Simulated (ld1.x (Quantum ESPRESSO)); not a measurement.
**Pseudopotential generation for Hg: TM, PBE**

Do these settings give a usable potential? It is generated, then checked for transferability, scattering, ghosts and hardness.

Program: ld1.x (Quantum ESPRESSO) 7.5. Reference atom: PBE, scalar-relativistic, spherical and spin-unpolarised. All values are calculated.

### 1 The atom and the settings

Typed settings, in words:

- element: mercury (Hg, Z = 80)
- type: norm-conserving Troullier–Martins (Kleinman–Bylander form)
- frozen core: [Xe] 4f14
- valence charge: 12
- reference configuration: 5d10 6s2 6p0
- partial waves: 6s (bound): rc 1.70 bohr; 6p (bound, empty): rc 3.25 bohr; 5d (bound): rc 2.30 bohr
- local potential: the d channel
- core correction: a·sin(br)/r model core inside 1.70 bohr

### 2 The generation run

The input, Hg.in:

```
 &input
   title='Hg', zed=80., rel=1, dft='PBE', iswitch=3,
   config='[Xe] 4f14 5d10 6s2 6p0',
   nld=3, rlderiv=3.55, eminld=-3.0, emaxld=5.0, deld=0.02
 /
 &inputp
   pseudotype=2, tm=.true., lloc=2,
   nlcc=.true., rcore=1.70,
   file_pseudopw='Hg.UPF', file_wfcaegen='ae.wfc', file_wfcncgen='nc.wfc', file_beta='beta', file_chi='chi'
 /
3
6S  1  0   2.00   0.00  1.70  1.70  0.0
6P  2  1   0.00   0.00  3.25  3.25  0.0
5D  3  2  10.00   0.00  2.30  2.30  0.0
 &test
   configts(1)='5d10 6s2 6p0'
 /
```

The run is started by

```sh
$ ld1.x < Hg.in > Hg.out
```

What the program wrote to Hg.out (without the banner and most projector matrices):

```text
     Program LD1 v.7.5
     --------------------------- All-electron run ----------------------------

     Hg
     scalar relativistic calculation

     atomic number is 80.00
     dft =PBE   lsd =0 sic =0 latt =0  beta=0.20 tr2=1.0E-14
     Exchange-correlation= PBE
                           (   1   4   3   4   0   0   0)
     mesh =1279 r(mesh) =  98.78773 a.u. xmin = -7.00 dx = 0.01250
     1 Ry =  13.60569312 eV, c = 137.03599908

     n l     nl                  e(Ry)          e(Ha)          e(eV)
     1 0     1S 1( 2.00)     -6114.2189     -3057.1094    -83188.1858
     2 0     2S 1( 2.00)     -1083.6157      -541.8078    -14743.3425
     2 1     2P 1( 6.00)      -934.2430      -467.1215    -12711.0234
     3 0     3S 1( 2.00)      -257.1447      -128.5723     -3498.6314
     3 1     3P 1( 6.00)      -213.9981      -106.9990     -2911.5919
     4 0     4S 1( 2.00)       -56.5392       -28.2696      -769.2548
     4 1     4P 1( 6.00)       -42.3970       -21.1985      -576.8407
     3 2     3D 1(10.00)      -168.6586       -84.3293     -2294.7168
     5 0     5S 1( 2.00)        -8.6862        -4.3431      -118.1816
     5 1     5P 1( 6.00)        -4.8888        -2.4444       -66.5152
     4 2     4D 1(10.00)       -25.6322       -12.8161      -348.7442
     4 3     4F 1(14.00)        -7.0476        -3.5238       -95.8877
     5 2     5D 1(10.00)        -0.7247        -0.3624        -9.8601
     6 0     6S 1( 2.00)        -0.5010        -0.2505        -6.8165
     6 1     6P 1( 0.00)        -0.0769        -0.0384        -1.0459

     final scf error:  8.0E-15 reached in  36 iterations

     Etot =  -39245.432733 Ry,  -19622.716367 Ha, -533961.314250 eV

     Ekin =   44069.436886 Ry,   22034.718443 Ha,  599595.234369 eV
     Encl =  -97785.010459 Ry,  -48892.505229 Ha,-1330432.844334 eV
     Eh   =   15210.777881 Ry,    7605.388940 Ha,  206953.176010 eV
     Exc  =    -740.637041 Ry,    -370.318520 Ha,  -10076.880295 eV

     normalization and overlap integrals

     s(1S/1S) =  1.000000  <r> =   0.0166  <r2> =    0.0004  r(max) =   0.0102
     s(2S/2S) =  1.000000  <r> =   0.0699  <r2> =    0.0058  r(max) =   0.0589
     s(2P/2P) =  1.000000  <r> =   0.0633  <r2> =    0.0049  r(max) =   0.0488
     s(3S/3S) =  1.000000  <r> =   0.1806  <r2> =    0.0373  r(max) =   0.1662
     s(3P/3P) =  1.000000  <r> =   0.1821  <r2> =    0.0385  r(max) =   0.1662
     s(4S/4S) =  1.000000  <r> =   0.3992  <r2> =    0.1798  r(max) =   0.3746
     s(4P/4P) =  1.000000  <r> =   0.4254  <r2> =    0.2057  r(max) =   0.3938
     s(3D/3D) =  1.000000  <r> =   0.1650  <r2> =    0.0319  r(max) =   0.1361
     s(5S/5S) =  1.000000  <r> =   0.9014  <r2> =    0.9114  r(max) =   0.8232
     s(5P/5P) =  1.000000  <r> =   1.0396  <r2> =    1.2223  r(max) =   0.9328
     s(4D/4D) =  1.000000  <r> =   0.4489  <r2> =    0.2327  r(max) =   0.4037
     s(4F/4F) =  1.000000  <r> =   0.4825  <r2> =    0.2810  r(max) =   0.3653
     s(5D/5D) =  1.000000  <r> =   1.4992  <r2> =    2.6878  r(max) =   1.1682
     s(6S/6S) =  1.000000  <r> =   2.6974  <r2> =    8.3850  r(max) =   2.2100
     s(6P/6P) =  1.000000  <r> =   4.5917  <r2> =   25.5296  r(max) =   3.3383

     ------------------------ End of All-electron run ------------------------

     --------------------- Generating NC pseudopotential ---------------------

      Generating local pot.: lloc=2, matching radius rcloc =   2.3000

      Computing core charge for nlcc:

       r > 1.72 : true rho core
       r < 1.72 : rho core = a sin(br)/r    a=   1.96  b=   1.62

      Integrated core pseudo-charge :   2.51

      Wfc   6S  rcut= 1.721  Using Troullier-Martins method

      Wfc   6P  rcut= 3.215  Using Troullier-Martins method

     ------------------- End of pseudopotential generation -------------------

     [... the all-electron block is printed once more ...]


     Computing logarithmic derivative in   3.53157
     Computing logarithmic derivative in   3.53157
     Computing the partial wave expansion
     R is outside the sphere for l=    0 j= 0.00
     R is outside the sphere for l=    1 j= 0.00
       no projector for channel:   2

     ---------------------- Testing the pseudopotential ----------------------

     Hg
     scalar relativistic calculation

     atomic number is 80.00   valence charge is 12.00
     dft =PBE   lsd =0 sic =0 latt =0  beta=0.20 tr2=1.0E-14
     mesh =1279 r(mesh) =  98.78773 xmin = -7.00 dx = 0.01250

     n l     nl             e AE (Ry)        e PS (Ry)    De AE-PS (Ry)
     3 2     5D   1(10.00)       -0.72470       -0.72470        0.00000
     1 0     6S   1( 2.00)       -0.50100       -0.50100       -0.00000
     2 1     6P   1( 0.00)       -0.07687       -0.07687        0.00000

     eps = 7.9E-15  iter = 15

     Etot =  -39245.432733 Ry,  -19622.716367 Ha, -533961.314250 eV
     Etotps =   -85.070223 Ry,     -42.535111 Ha,   -1157.439345 eV

     Ekin =      54.568611 Ry,      27.284306 Ha,     742.443779 eV
     Encl =    -202.751111 Ry,    -101.375555 Ha,   -2758.569391 eV
     Ehrt =      77.410049 Ry,      38.705024 Ha,    1053.217371 eV
     Ecxc =     -15.746760 Ry,      -7.873380 Ha,    -214.245583 eV
     (Ecc =      -2.070108 Ry,      -1.035054 Ha,     -28.165248 eV)
     Epseu=       1.448987 Ry,       0.724494 Ha,      19.714478 eV

     ---------------------- End of pseudopotential test ----------------------
```

Run time: 2.3 s. Hardware: 1 thread of Neoverse-V1, shared host. (Generation and the later configuration tests together.)

Partial waves on a coarse radial grid (AE all-electron, PS pseudo):

| r (bohr) | 6p AE | 6p PS |
| --- | --- | --- |
| 0.163 | -0.0591 | 0.0022 |
| 0.325 | 0.1123 | 0.0090 |
| 0.488 | 0.0054 | 0.0203 |
| 0.650 | -0.1347 | 0.0362 |
| 0.813 | -0.1836 | 0.0569 |
| 0.975 | -0.1520 | 0.0824 |
| 1.138 | -0.0766 | 0.1129 |
| 1.300 | 0.0135 | 0.1478 |
| 1.463 | 0.1031 | 0.1871 |
| 1.625 | 0.1836 | 0.2291 |
| 1.788 | 0.2535 | 0.2730 |
| 1.950 | 0.3115 | 0.3163 |
| 2.113 | 0.3590 | 0.3572 |
| 2.275 | 0.3967 | 0.3933 |
| 2.438 | 0.4262 | 0.4237 |
| 2.600 | 0.4484 | 0.4472 |
| 2.763 | 0.4647 | 0.4643 |
| 2.925 | 0.4756 | 0.4756 |
| 3.088 | 0.4824 | 0.4824 |
| 3.250 | 0.4855 | 0.4855 |
| 3.413 | 0.4856 | 0.4856 |
| 3.575 | 0.4832 | 0.4832 |
| 3.738 | 0.4789 | 0.4789 |
| 3.900 | 0.4728 | 0.4728 |
| 4.063 | 0.4654 | 0.4654 |
| 4.225 | 0.4570 | 0.4570 |

### 3 Testing the new file in other configurations

The input, Hg.test.in:

```
 &input
   title='Hg', zed=80., rel=1, dft='PBE', iswitch=2,
   config='[Xe] 4f14 5d10 6s2 6p0'
 /
 &test
   file_pseudo='Hg.UPF', nconf=8,
   configts(1)='5d10 6s2 6p0',
   configts(2)='5d10 6s1 6p0',
   configts(3)='5d10 6s0 6p0',
   configts(4)='5d9 6s0 6p0',
   configts(5)='5d9 6s2 6p0',
   configts(6)='5d10 6s1 6p1',
   configts(7)='5d10 6s0 6p1',
   configts(8)='5d10 6s1.5 6p0'
 /
```

The run is started by

```sh
$ ld1.x < Hg.test.in > Hg.test.out
```

Hg.test.out, the pseudopotential blocks, each with the warnings that came before it:

```text
     ---------------------- Testing the pseudopotential ----------------------

     Hg
     scalar relativistic calculation

     atomic number is 80.00   valence charge is 12.00
     dft =PBE   lsd =0 sic =0 latt =0  beta=0.20 tr2=1.0E-14
     mesh =1279 r(mesh) =  98.78773 xmin = -7.00 dx = 0.01250

     n l     nl             e AE (Ry)        e PS (Ry)    De AE-PS (Ry)
     3 2     5D   1(10.00)       -0.72470       -0.72470        0.00000
     1 0     6S   1( 2.00)       -0.50100       -0.50100       -0.00000
     2 1     6P   1( 0.00)       -0.07687       -0.07687        0.00000

     eps = 7.9E-15  iter = 15

     Etot =  -39245.432733 Ry,  -19622.716367 Ha, -533961.314251 eV
     Etotps =   -85.070223 Ry,     -42.535111 Ha,   -1157.439345 eV

     Ekin =      54.568611 Ry,      27.284306 Ha,     742.443779 eV
     Encl =    -202.751111 Ry,    -101.375555 Ha,   -2758.569391 eV
     Ehrt =      77.410049 Ry,      38.705024 Ha,    1053.217371 eV
     Ecxc =     -15.746760 Ry,      -7.873380 Ha,    -214.245583 eV
     (Ecc =      -2.070108 Ry,      -1.035054 Ha,     -28.165248 eV)
     Epseu=       1.448987 Ry,       0.724494 Ha,      19.714478 eV

     ---------------------- End of pseudopotential test ----------------------

     Warning: n=2, l=1 expected 0 nodes, found 1
     ---------------------- Testing the pseudopotential ----------------------

     Hg
     [...]
     n l     nl             e AE (Ry)        e PS (Ry)    De AE-PS (Ry)
     3 2     5D   1(10.00)       -1.38485       -1.38528        0.00042
     1 0     6S   1( 1.00)       -1.08135       -1.08193        0.00057
     2 1     6P   1( 0.00)       -0.54743       -0.69391        0.14648  !

     eps = 6.1E-16  iter = 12

     Etot =  -39244.647215 Ry,  -19622.323607 Ha, -533950.626722 eV
     Etotps =   -84.284170 Ry,     -42.142085 Ha,   -1146.744546 eV
     dEtot_ae =       0.785519 Ry
     dEtot_ps =       0.786053 Ry,   Delta E=      -0.000534 Ry

     [...]
     ---------------------- End of pseudopotential test ----------------------

     ---------------------- Testing the pseudopotential ----------------------

     Hg
     [...]
     n l     nl             e AE (Ry)        e PS (Ry)    De AE-PS (Ry)
     3 2     5D   1(10.00)       -2.11540       -2.11693        0.00153
     1 0     6S   1( 0.00)       -1.71684       -1.71856        0.00172
     2 1     6P   1( 0.00)       -1.09195       -1.09195        0.00000

     eps = 9.0E-15  iter = 11

     Etot =  -39243.252559 Ry,  -19621.626280 Ha, -533931.651472 eV
     Etotps =   -82.887930 Ry,     -41.443965 Ha,   -1127.747733 eV
     dEtot_ae =       2.180174 Ry
     dEtot_ps =       2.182293 Ry,   Delta E=      -0.002119 Ry

     [...]
     ---------------------- End of pseudopotential test ----------------------

     ---------------------- Testing the pseudopotential ----------------------

     Hg
     [...]
     n l     nl             e AE (Ry)        e PS (Ry)    De AE-PS (Ry)
     3 2     5D   1( 9.00)       -3.12207       -3.13270        0.01063  !
     1 0     6S   1( 0.00)       -2.51028       -2.51382        0.00354
     2 1     6P   1( 0.00)       -1.77067       -1.77067        0.00000

     eps = 5.8E-15  iter = 10

     Etot =  -39240.641436 Ry,  -19620.320718 Ha, -533896.125329 eV
     Etotps =   -80.270395 Ry,     -40.135198 Ha,   -1092.134368 eV
     dEtot_ae =       4.791297 Ry
     dEtot_ps =       4.799827 Ry,   Delta E=      -0.008530 Ry

     [...]
     ---------------------- End of pseudopotential test ----------------------

     ---------------------- Testing the pseudopotential ----------------------

     Hg
     [...]
     n l     nl             e AE (Ry)        e PS (Ry)    De AE-PS (Ry)
     3 2     5D   1( 9.00)       -1.57662       -1.58396        0.00734  !
     1 0     6S   1( 2.00)       -1.16965       -1.17028        0.00063
     2 1     6P   1( 0.00)       -0.59671       -0.59671        0.00000

     eps = 1.2E-15  iter = 14

     Etot =  -39244.292394 Ry,  -19622.146197 Ha, -533945.799144 eV
     Etotps =   -83.926455 Ry,     -41.963228 Ha,   -1141.877598 eV
     dEtot_ae =       1.140339 Ry
     dEtot_ps =       1.143767 Ry,   Delta E=      -0.003428 Ry

     [...]
     ---------------------- End of pseudopotential test ----------------------

     BEWARE! Errors in PS-KS equations
     ---------------------- Testing the pseudopotential ----------------------

     Hg
     [...]
     n l     nl             e AE (Ry)        e PS (Ry)    De AE-PS (Ry)
     3 2     5D   1(10.00)       -0.88438       -1.38528        0.50090  !
     1 0     6S   1( 1.00)       -0.61674       -1.08193        0.46518  !
     2 1     6P   1( 1.00)       -0.15271       -0.20199        0.04928  !

     eps = 4.6E-15  iter = 78

     Etot =  -39244.988876 Ry,  -19622.494438 Ha, -533955.275261 eV
     Etotps =   -84.486162 Ry,     -42.243081 Ha,   -1149.492800 eV
     dEtot_ae =       0.443858 Ry
     dEtot_ps =       0.584060 Ry,   Delta E=      -0.140203 Ry

     [...]
     ---------------------- End of pseudopotential test ----------------------

     BEWARE! Errors in PS-KS equations
     ---------------------- Testing the pseudopotential ----------------------

     Hg
     [...]
     n l     nl             e AE (Ry)        e PS (Ry)    De AE-PS (Ry)
     3 2     5D   1(10.00)       -1.51465       -2.11693        0.60228  !
     1 0     6S   1( 0.00)       -1.17228       -1.52397        0.35168  !
     2 1     6P   1( 1.00)       -0.61591       -0.61591        0.00000

     eps = 6.6E-16  iter = 16

     Etot =  -39244.102581 Ry,  -19622.051290 Ha, -533943.216602 eV
     Etotps =   -83.503842 Ry,     -41.751921 Ha,   -1136.127651 eV
     dEtot_ae =       1.330153 Ry
     dEtot_ps =       1.566381 Ry,   Delta E=      -0.236228 Ry

     [...]
     ---------------------- End of pseudopotential test ----------------------

     ---------------------- Testing the pseudopotential ----------------------

     Hg
     [...]
     n l     nl             e AE (Ry)        e PS (Ry)    De AE-PS (Ry)
     3 2     5D   1(10.00)       -1.04467       -1.04480        0.00013
     1 0     6S   1( 1.50)       -0.78314       -0.78336        0.00022
     2 1     6P   1( 0.00)       -0.29976       -0.34374        0.04397  !

     eps = 2.1E-15  iter = 13

     Etot =  -39245.112551 Ry,  -19622.556276 Ha, -533956.957948 eV
     Etotps =   -84.749874 Ry,     -42.374937 Ha,   -1153.080784 eV
     dEtot_ae =       0.320182 Ry
     dEtot_ps =       0.320348 Ry,   Delta E=      -0.000166 Ry

     [...]
     ---------------------- End of pseudopotential test ----------------------
```

2 tests gave no usable energy difference (5d10 6s1 6p1; 5d10 6s0 6p1).

Excitation and ionisation energies from 5d10 6s2 6p0, with the error of the potential. A star marks tests that logged a warning.

| valence configuration | charge | ΔE all-electron (eV) | error AE − PS (meV) |
| --- | --- | --- | --- |
| 5d10 6s1 6p0 * | +1 | 10.688 | -7.3 |
| 5d10 6s0 6p0 | +2 | 29.663 | -29 |
| 5d9 6s0 6p0 | +3 | 65.189 | -116 |
| 5d9 6s2 6p0 | +1 | 15.515 | -47 |
| 5d10 6s1.5 6p0 | +0.5 | 4.356 | -2.3 |

### 4 Logarithmic derivatives

Taken from the files of the generation run. The phase is arctan(r·u′/u) with u = r·R, unwrapped, with energies in Ry. A pole is an energy at which the radial function vanishes at the test radius. The pseudo phase is shifted by a multiple of π to meet the all-electron one at the reference energy. Levels narrower than the energy grid can be missing from the poles. The last column is the largest difference on the grid between −1 and +1 Ry.

| channel | radius (bohr) | reference (Ry) | poles AE | poles PS | window around the reference with phases within 0.05 rad (Ry) | largest difference near zero (rad) |
| --- | --- | --- | --- | --- | --- | --- |
| s | 3.53 | -0.50 | -0.08, 4.10 | -0.08, 4.08 | below 1.7 | 0.003 |
| p | 3.53 | -0.08 | 0.90 | -0.33, 0.93 | -0.3 to 2.4 | 3.137 |
| d | 3.53 | -0.72 | -0.68, 2.56 | -0.68, 2.63 | below 0.8 | 0.054 |

Phases (rad) along the scan:

| E (Ry) | p AE | p PS | d AE | d PS |
| --- | --- | --- | --- | --- |
| -3.00 | 1.399 | 4.541 | 1.410 | 1.410 |
| -2.52 | 1.382 | 4.523 | 1.396 | 1.396 |
| -2.04 | 1.357 | 4.498 | 1.376 | 1.376 |
| -1.56 | 1.319 | 4.459 | 1.347 | 1.347 |
| -1.08 | 1.250 | 4.389 | 1.281 | 1.281 |
| -0.60 | 1.079 | 4.212 | -1.713 | -1.713 |
| -0.12 | 0.102 | 0.102 | -1.890 | -1.888 |
| 0.36 | -1.315 | -1.308 | -2.093 | -2.086 |
| 0.84 | -1.554 | -1.546 | -2.897 | -2.843 |
| 1.32 | -1.663 | -1.654 | -4.230 | -4.198 |
| 1.80 | -1.767 | -1.752 | -4.549 | -4.535 |
| 2.28 | -1.955 | -1.921 | -4.667 | -4.657 |
| 2.76 | -2.738 | -2.580 | -4.739 | -4.729 |
| 3.24 | -4.190 | -4.153 | -4.802 | -4.789 |
| 3.72 | -4.494 | -4.493 | -4.881 | -4.860 |
| 4.20 | -4.599 | -4.604 | -5.038 | -4.983 |
| 4.68 | -4.655 | -4.664 | -5.720 | -5.400 |

### 5 Plane-wave convergence, by spherical Bessel functions

A separate test, outside the generator: the pseudo-atom's Hamiltonian at the reference potential is diagonalised in spherical Bessel functions j_l(qr) that vanish at 20 bohr, with q² up to the cutoff.

All-electron valence levels (Ry): 6s -0.5010, 6p -0.0769, 5d -0.7247. The lowest levels of each channel (Ry) by cutoff; the last column sums, over occupied levels, occupation times the distance from the level at 400 Ry. A positive value at high cutoff is not a bound level.

| cutoff (Ry) | s #1 | s #2 | p #1 | p #2 | d #1 | f #1 | Σ f·Δε (mRy) |
| --- | --- | --- | --- | --- | --- | --- | --- |
| 8 | -0.5369 | 0.0058 | -0.0766 | 0.0549 | 0.0401 | 0.1158 | 7720.1 |
| 15 | -2.0305 | -0.4452 | -0.0768 | 0.0549 | -0.3193 | 0.1158 | 4165.5 |
| 30 | -3.5548 | -0.4977 | -0.2964 | -0.0769 | -0.7058 | 0.1158 | 195.5 |
| 40 | -3.5661 | -0.4988 | -0.3350 | -0.0769 | -0.7242 | 0.1158 | 9.5 |
| 45 | -3.5699 | -0.4996 | -0.3364 | -0.0769 | -0.7246 | 0.1158 | 4.5 |
| 70 | -3.5768 | -0.5005 | -0.3371 | -0.0769 | -0.7247 | 0.1158 | 1.2 |
| 80 | -3.5772 | -0.5007 | -0.3372 | -0.0769 | -0.7247 | 0.1158 | 0.6 |
| 100 | -3.5774 | -0.5008 | -0.3372 | -0.0769 | -0.7247 | 0.1158 | 0.3 |
| 400 | -3.5780 | -0.5010 | -0.3372 | -0.0769 | -0.7247 | 0.1158 | 0.0 |

The sum stays within 10 mRy from 40 Ry and within 1 mRy from 80 Ry. The sum leaves out empty levels, which can need more. Ghost test: ghost states, bound below the all-electron valence or empty levels of the same l: s at -48.7 eV, p at -4.6 eV.

### 6 Results

| quantity | value |
| --- | --- |
| cutoffs for 10 and 1 mRy, occupied levels | 40 Ry and 80 Ry |
| bound ghosts | s at -48.68 eV, p at -4.59 eV |
| largest test error (AE − PS) | -116 meV, for 5d9 6s0 6p0 (2 tests unsolved) |
| largest phase difference near zero energy, channels read | 3.137 rad |

In words: A bound ghost (s, p) makes it unfit for use: electrons can fall into a state that the atom doesn't have. By total energies transferability is fair for so large an energy: the largest error is 116 meV on 65.2 eV, for 5d9 6s0 6p0. That test lies far up in energy; among those under 40 eV, nearer to bonding, the largest error is 47 meV. Of the tests 2 gave no usable energy difference, which is a warning in itself. The potential is of middling hardness: the looser tolerance needs 40 Ry. The slowest occupied level is 6s: taken alone it needs 50 Ry to come within 1 mRy, against 40 Ry for 5d. Of the channels read, p scatters worst near zero energy, by up to 3.14 rad. A step near π is an extra or missing state, not a misfit of shape. The pseudo curves have a pole with no partner nearby in the atom's: p at -0.33 Ry. These are tests on the free atom; a crystal test is still owed.
